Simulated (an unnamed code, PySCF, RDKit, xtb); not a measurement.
# SiCCl2: a search for the lowest isomer, part 2 of 2

Task: start from the formula SiCCl2, draw up candidate structures, narrow them down in stages, and characterise the one that lies lowest at 200 K.

xtb, the unnamed code and PySCF; isolated molecules. Earlier steps stand in the parts before.

## Step 13: Frequencies after a tight-binding relaxation (GFN2-xTB)

start.xyz

```xyz
4
c193
C      0.789626     0.158238    -0.180450
Cl     1.957624     0.460344    -1.285127
Cl    -1.730633     0.011396     1.671491
Si     0.152083    -0.699127     1.150616
```

On the command line:

```sh
$ xtb start.xyz --gfn 2 --ohess tight
```

Log (excerpt; [...] marks lines left out):

```text
* xtb version 6.7.1
[...]
          :  # basis functions                  34          :
[...]
          :  # electrons                        22          :
[...]
          :  Hamiltonian                  GFN2-xTB          :
[...]
          :  net charge                          0          :
          :  unpaired electrons                  0          :
[...]
   *** convergence criteria satisfied after 18 iterations ***
[...]
   *** GEOMETRY OPTIMIZATION CONVERGED AFTER 13 ITERATIONS ***
[...]
   *** convergence criteria satisfied after 3 iterations ***
[...]
         ::                     SUMMARY                     ::
         :::::::::::::::::::::::::::::::::::::::::::::::::::::
         :: total energy             -12.882005929338 Eh    ::
         :: gradient norm              0.000117606888 Eh/a0 ::
         :: HOMO-LUMO gap              2.130848151389 eV    ::
         ::.................................................::
         :: SCC energy               -12.939755867765 Eh    ::
         :: -> isotropic ES            0.010153482993 Eh    ::
         :: -> anisotropic ES         -0.001092817390 Eh    ::
         :: -> anisotropic XC         -0.018240789335 Eh    ::
         :: -> dispersion             -0.003241090391 Eh    ::
         :: repulsion energy           0.057749938427 Eh    ::
         :: add. restraining           0.000000000000 Eh    ::
         :: total charge              -0.000000000000 e     ::
         :::::::::::::::::::::::::::::::::::::::::::::::::::::
[...]
        11        2.0000           -0.3358121              -9.1379 (HOMO)
        12                         -0.2575051              -7.0071 (LUMO)
[...]
     #   Z          covCN         q      C6AA      α(0)
     1   6 C        1.778    -0.121    34.633     9.513
     2  17 Cl       0.943    -0.129   103.163    15.539
     3  17 Cl       0.805    -0.126   102.987    15.524
     4  14 Si       1.743     0.376   185.587    28.954
[...]
molecular dipole:
                 x           y           z       tot (Debye)
 q only:       -0.416      -0.181       0.470
   full:       -1.350      -0.639       1.580       5.526
molecular quadrupole (traceless):
[...]
          | TOTAL ENERGY              -12.882005929322 Eh   |
          | TOTAL ENTHALPY            -12.869283154220 Eh   |
          | TOTAL FREE ENERGY         -12.904924439070 Eh   |
          | GRADIENT NORM               0.000117519296 Eh/α |
[...]
```

## Step 14: Electronic excitations (TD-PBE0/def2-SVPD)

An in-house driver calls PySCF's response routines at TD-PBE0/def2-SVPD; it has no typed input.

Log:

```text
coarse grid: 5960 points
cycle   1  E = -1246.8833077214  dE =  4.388e-01  |g| = 2.255e-01  |ddm| = 2.607e+00
cycle   2  E = -1246.8692210438  dE =  1.409e-02  |g| = 2.976e-01  |ddm| = 7.714e-01
cycle   3  E = -1246.8936635284  dE = -2.444e-02  |g| = 1.449e-01  |ddm| = 5.309e-01
cycle   4  E = -1246.9004123165  dE = -6.749e-03  |g| = 4.430e-02  |ddm| = 2.214e-01
cycle   5  E = -1246.9010653729  dE = -6.531e-04  |g| = 9.824e-03  |ddm| = 5.829e-02
cycle   6  E = -1246.9010916714  dE = -2.630e-05  |g| = 3.581e-03  |ddm| = 1.530e-02
cycle   7  E = -1246.9010970965  dE = -5.425e-06  |g| = 1.014e-03  |ddm| = 8.344e-03
final grid: 46632 points
cycle   8  E = -1247.0330688816  dE = -7.245e-06  |g| = 2.479e-03  |ddm| = 1.919e-02
cycle   9  E = -1247.0330645057  dE =  4.376e-06  |g| = 4.634e-03  |ddm| = 7.094e-03
cycle  10  E = -1247.0330700512  dE = -5.545e-06  |g| = 1.402e-03  |ddm| = 5.618e-03
cycle  11  E = -1247.0330708075  dE = -7.563e-07  |g| = 2.317e-04  |ddm| = 2.191e-03
cycle  12  E = -1247.0330708253  dE = -1.775e-08  |g| = 7.686e-05  |ddm| = 4.781e-04
cycle  13  E = -1247.0330708285  dE = -3.222e-09  |g| = 2.994e-05  |ddm| = 1.754e-04
cycle  14  E = -1247.0330708290  dE = -5.116e-10  |g| = 9.045e-06  |ddm| = 8.732e-05
converged SCF energy = -1247.0330708290

Static polarisability (au): isotropic 78.833, principal 53.033 60.429 123.038

Singlet excitations
state   eV       nm        f      main configurations
  1   0.8285   1496.5   0.00065   H->L 0.99
  2   2.7082    457.8   0.03659   H-1->L 0.85, H->L+1 0.13
  3   4.5521    272.4   0.01023   H-2->L 0.71, H->L+1 0.26
  4   4.7327    262.0   0.00070   H-3->L 0.95
  5   5.1206    242.1   0.00469   H->L+2 0.87, H-1->L+1 0.12
  6   5.1618    240.2   0.03126   H-1->L+1 0.82, H->L+2 0.10
  7   5.4371    228.0   0.36904   H->L+1 0.46, H-2->L 0.25, H-1->L+2 0.13
  8   5.8935    210.4   0.00193   H-5->L 0.97

Triplet excitations (Tamm-Dancoff, eV): 0.2177 1.1297 2.9618
```

The roots found:

| excited state | energy (eV) | strength |
| --- | --- | --- |
| 1 | 0.829 | 0.0006 |
| 2 | 2.708 | 0.0366 |
| 3 | 4.552 | 0.0102 |
| 4 | 4.733 | 0.0007 |
| 5 | 5.121 | 0.0047 |
| 6 | 5.162 | 0.0313 |
| 7 | 5.437 | 0.3690 |
| 8 | 5.894 | 0.0019 |

## Step 15: NMR shieldings (GIAO PBE0/pcSseg-1)

An in-house driver calls PySCF's response routines at GIAO PBE0/pcSseg-1; it has no typed input.

Log:

```text
coarse grid: 5960 points
cycle   1  E = -1247.3312212591  dE =  4.669e-01  |g| = 2.526e-01  |ddm| = 2.227e+00
cycle   2  E = -1247.3186621596  dE =  1.256e-02  |g| = 3.176e-01  |ddm| = 6.633e-01
cycle   3  E = -1247.3443161626  dE = -2.565e-02  |g| = 1.352e-01  |ddm| = 4.863e-01
cycle   4  E = -1247.3494524532  dE = -5.136e-03  |g| = 6.051e-02  |ddm| = 2.115e-01
cycle   5  E = -1247.3506352445  dE = -1.183e-03  |g| = 1.038e-02  |ddm| = 6.759e-02
cycle   6  E = -1247.3506618488  dE = -2.660e-05  |g| = 3.731e-03  |ddm| = 1.372e-02
cycle   7  E = -1247.3506667451  dE = -4.896e-06  |g| = 8.720e-04  |ddm| = 7.112e-03
final grid: 46632 points
cycle   8  E = -1247.3719786399  dE = -1.653e-05  |g| = 4.135e-03  |ddm| = 1.137e-02
cycle   9  E = -1247.3719709524  dE =  7.688e-06  |g| = 6.020e-03  |ddm| = 7.288e-03
cycle  10  E = -1247.3719783657  dE = -7.413e-06  |g| = 3.001e-03  |ddm| = 7.978e-03
cycle  11  E = -1247.3719812492  dE = -2.884e-06  |g| = 6.872e-04  |ddm| = 4.189e-03
cycle  12  E = -1247.3719814199  dE = -1.706e-07  |g| = 8.446e-05  |ddm| = 1.040e-03
cycle  13  E = -1247.3719814225  dE = -2.568e-09  |g| = 3.350e-05  |ddm| = 1.417e-04
cycle  14  E = -1247.3719814229  dE = -4.713e-10  |g| = 1.023e-05  |ddm| = 7.430e-05
converged SCF energy = -1247.3719814229

GIAO shielding tensors (ppm)
atom      isotropic    diamagn.    paramagn.     s11        s22        s33       span
  0 C     -630.893     258.391    -889.284  -1829.575   -181.389    118.287   1947.862
  1 Cl    -306.839    1145.397   -1452.236  -1735.782     75.302    739.962   2475.744
  2 Cl    1385.028    1147.736     237.292    974.750   1074.751   2105.582   1130.832
  3 Si     570.025     878.855    -308.830   -168.658    348.685   1530.049   1698.707
```

Isotropic shieldings, averaged over atoms that the bond graph makes equivalent (absolute, not shifts):

| atoms | shielding (ppm) |
| --- | --- |
| C1 | -630.9 |
| Cl2 | -306.8 |
| Cl3 | 1385.0 |
| Si4 | 570.0 |

## Step 16: The cation at the same geometry (PBE0/def2-TZVPD)

input.yaml

```yaml
crystal:
  periodic: [false, false, false]
  atoms:
    - {symbol: C, position_ang: [0.789626, 0.158238, -0.180450]}
    - {symbol: Cl, position_ang: [1.957624, 0.460344, -1.285127]}
    - {symbol: Cl, position_ang: [-1.730633, 0.011396, 1.671491]}
    - {symbol: Si, position_ang: [0.152083, -0.699127, 1.150616]}
basis:
  gaussian:
    orbitals: def2-TZVPD
total_charge: 1
magnetization:
  spin_polarized: true
  initial_magnetization: 1
hamiltonian:
  xc: pbe0
```

On the command line:

```sh
$ dft run input.yaml --threads 1 --pin off --max-ram 2610MiB --events-out events.jsonl --progress --plain --runs-dir runs
```

Log:

```text
Warning: RAYON_NUM_THREADS=1 ignored (pool sized by the plan → 1); use --threads N
Functional definition: PBE0
  name "PBE0"
  parameter a = 0.25
  parameter kappa = 0.804
  parameter beta = 0.06672455060314922
  exchange = (1 - a)*pbe_x(kappa = kappa, mu = beta*pi^2/3) + a*exact_x
  correlation = pbe_c(beta = beta)
1086 factors; their error is unknown
mean field evaluation 1: about -33926.8175 eV, gradient 4.4e1 eV
mean field evaluation 2: about -33898.1518 eV, gradient 7.3e1 eV
mean field evaluation 4: about -33936.8910 eV, gradient 7.5e0 eV
mean field evaluation 8: about -33937.2154 eV, gradient 3.5e-1 eV
mean field evaluation 16: about -33937.2613 eV, gradient 2.8e-1 eV
mean field evaluation 32: about -33937.2460 eV, gradient 2.7e-1 eV
mean field -33937.33856749 eV, -1247.1741888010 hartree, gradient 2.7e-5 eV, S^2 1.045132; 5 other end points of the search recorded, 0 dependent functions left out
reference -33937.33860656 eV, -1247.1741902367 hartree; 27, 26 occupied and 145, 146 virtual orbitals, 1086 factors
Total energy: -33937.33860656 eV, -1247.1741902367 hartree
```

It took 26 s on 1 thread of Intel Xeon Platinum 8488C (Sapphire Rapids), shared host; peak memory 0.55 GiB.

Difference from the parent: 8.42 eV.

## Step 17: The anion at the same geometry (PBE0/def2-TZVPD)

Changes to input.yaml since step 16:

```diff
@@ -8,9 +8,6 @@
 basis:
-  gaussian:
-    orbitals: def2-TZVPD
-total_charge: 1
-magnetization:
-  spin_polarized: true
-  initial_magnetization: 1
-hamiltonian:
-  xc: pbe0
+  gaussian: {orbitals: def2-TZVPD}
+total_charge: -1
+magnetization: {spin_polarized: true, initial_magnetization: 1}
+hamiltonian: {xc: pbe0}
+scf: {lower_state_search: "off"}
```

On the command line:

```sh
$ dft run input.yaml --threads 1 --pin off --max-ram 2610MiB --events-out events.jsonl --progress --plain --runs-dir runs
```

Log (excerpt; [...] marks lines left out):

```text
Warning: RAYON_NUM_THREADS=1 ignored (pool sized by the plan → 1); use --threads N
Functional definition: PBE0
  name "PBE0"
[...]
1086 factors; their error is unknown
[...]
mean field -33947.99283503 eV, -1247.5657259115 hartree, gradient 4.1e-6 eV, S^2 0.768558; 0 other end points of the search recorded, 0 dependent functions left out
reference -33947.99287585 eV, -1247.5657274115 hartree; 28, 27 occupied and 144, 145 virtual orbitals, 1086 factors
Total energy: -33947.99287585 eV, -1247.5657274115 hartree
Checks for a lower state left out: stability, starts, cluster_reference, orbital_swaps, neighbouring_geometries, increment
```

Wall time 5.7 s (1 thread of Intel Xeon Platinum 8488C (Sapphire Rapids), shared host).

Parent less the species with the added electron: 2.24 eV.

## Step 18: The triplet at the same geometry (PBE0/def2-TZVPD)

Changes to input.yaml since step 17:

```diff
@@ -8,6 +8,8 @@
 basis:
-  gaussian: {orbitals: def2-TZVPD}
-total_charge: -1
-magnetization: {spin_polarized: true, initial_magnetization: 1}
-hamiltonian: {xc: pbe0}
-scf: {lower_state_search: "off"}
+  gaussian:
+    orbitals: def2-TZVPD
+magnetization:
+  spin_polarized: true
+  initial_magnetization: 2
+hamiltonian:
+  xc: {name: PBE0}
```

On the command line:

```sh
$ dft run input.yaml --threads 1 --pin off --max-ram 2610MiB --events-out events.jsonl --progress --plain --runs-dir runs
```

Log:

```text
Warning: RAYON_NUM_THREADS=1 ignored (pool sized by the plan → 1); use --threads N
Functional definition: PBE0
  name "PBE0"
  parameter a = 0.25
  parameter kappa = 0.804
  parameter beta = 0.06672455060314922
  exchange = (1 - a)*pbe_x(kappa = kappa, mu = beta*pi^2/3) + a*exact_x
  correlation = pbe_c(beta = beta)
1086 factors; their error is unknown
mean field evaluation 1: about -33940.2636 eV, gradient 3.2e1 eV
mean field evaluation 2: about -33928.8922 eV, gradient 5.2e1 eV
mean field evaluation 4: about -33945.3368 eV, gradient 4.8e0 eV
mean field evaluation 8: about -33945.5076 eV, gradient 1.2e-1 eV
mean field evaluation 16: about -33945.5757 eV, gradient 1.1e-3 eV
mean field -33945.57566559 eV, -1247.4768965728 hartree, gradient 2.4e-5 eV, S^2 2.016497; 2 other end points of the search recorded, 0 dependent functions left out
reference -33945.57571460 eV, -1247.4768983740 hartree; 28, 26 occupied and 144, 146 virtual orbitals, 1086 factors
Total energy: -33945.57571460 eV, -1247.4768983740 hartree
```

Wall time 14 s (1 thread of Intel Xeon Platinum 8488C (Sapphire Rapids), shared host); peak memory 0.53 GiB.

It lies 0.18 eV above the singlet.

## Step 19: Stability of the closed-shell solution (PBE0/def2-SVP)

input.py

```python
# ClC#[Si]Cl
from pyscf import gto, dft

mol = gto.M(
    atom='''
C        0.789626       0.158238      -0.180450
Cl       1.957624       0.460344      -1.285127
Cl      -1.730633       0.011396       1.671491
Si       0.152083      -0.699127       1.150616
''',
    max_memory=1860,
    basis='def2-svp',
    verbose=3,
)

ks = dft.RKS(mol, xc='pbe0')
ks = ks.density_fit(auxbasis='def2-universal-jkfit')
ks.grids.level = 3
ks.max_cycle = 100
ks.kernel()
if not ks.converged:
    ks = ks.newton().run(ks.mo_coeff, ks.mo_occ)

e_tot = ks.e_tot
print(f'total energy: {e_tot:.8f} hartree')
mo_i, mo_e, stable_i, stable_e = ks.stability(internal=True, external=True, return_status=True)
print('stable: internal', stable_i, 'external', stable_e)
```

On the command line:

```sh
$ OMP_NUM_THREADS=1 python input.py
```

Log:

```text
converged SCF energy = -1247.01647665101
total energy: -1247.01647665 hartree
<class 'pyscf.df.df_jk.DFRKS'> wavefunction is stable in the internal stability analysis
<class 'pyscf.df.df_jk.DFRKS'> wavefunction is stable in the real -> complex stability analysis
<class 'pyscf.df.df_jk.DFRKS'> wavefunction has an RHF/RKS -> UHF/UKS instability
stable: internal True external False
```

The stability test flags a direction of broken symmetry, so one determinant of this kind may describe the structure poorly.

## Step 20: Summary of results

The summary covers parts 1 to 2.

| quantity | value |
| --- | --- |
| lowest structure found | ClC#[Si]Cl, singlet, Cs |
| next finalist | [Si]=C(Cl)Cl, singlet, 1.0 kcal/mol higher in G |
| share at equilibrium, among the finalists | 92.3 % |
| funnel | 20 starts, 6 minima at GFN2-xTB, 6 screening runs, 4 relaxed, 3 ranked |
| harmonic wavenumbers, lowest and highest (PBE0-D3(BJ)/pcseg-1) | 87 and 1239 cm⁻¹ |
| rotational constants, same geometry | 0.6264, 0.04029, 0.03786 cm⁻¹ |
| dipole moment (PBE0/def2-TZVPD) | 1.31 D |
| HOMO energy (PBE0/def2-TZVPD) | -6.61 eV |
| LUMO energy (PBE0/def2-TZVPD) | -3.92 eV |
| HOMO–LUMO gap (PBE0/def2-TZVPD) | 2.69 eV |
| lowest excitation (TD-PBE0/def2-SVPD) | 0.83 eV (f = 0.001) |
| strongest of the states computed, same level | 5.44 eV (f = 0.369) |
| lowest triplet excitation, same level, Tamm-Dancoff | 0.22 eV |
| vertical ionisation energy | 8.42 eV |
| vertical electron affinity | 2.24 eV |
| vertical triplet less singlet | +0.18 eV |

The lowest structure found is `ClC#[Si]Cl`. Its margin of 1.0 kcal/mol is inside the likely error of CCSD(T)/def2-TZVPP with harmonic terms (about 2 kcal/mol), so the order of the first two is not settled. r2SCAN-D4/def2-SVP, PBE0-D3(BJ)/pcseg-1 and MP2/def2-TZVPP favour the singlet [Si]=C(Cl)Cl; HF/def2-TZVPP favours the triplet [C][Si]([Cl])[Cl] ‡. A large T1 diagnostic among the finalists warns that one reference determinant may not suffice. It concerns: the winner; the finalist [C][Si]([Cl])[Cl] ‡ (triplet). The stability test flags a direction of broken symmetry, so one determinant of this kind may describe the structure poorly. Lowest found is not proven lowest: the search is finite, and each finalist counts with one conformer.

‡ marks the bonded skeleton alone, with all bonds drawn single: no Lewis structure was assigned that passes a check against the bond lengths.
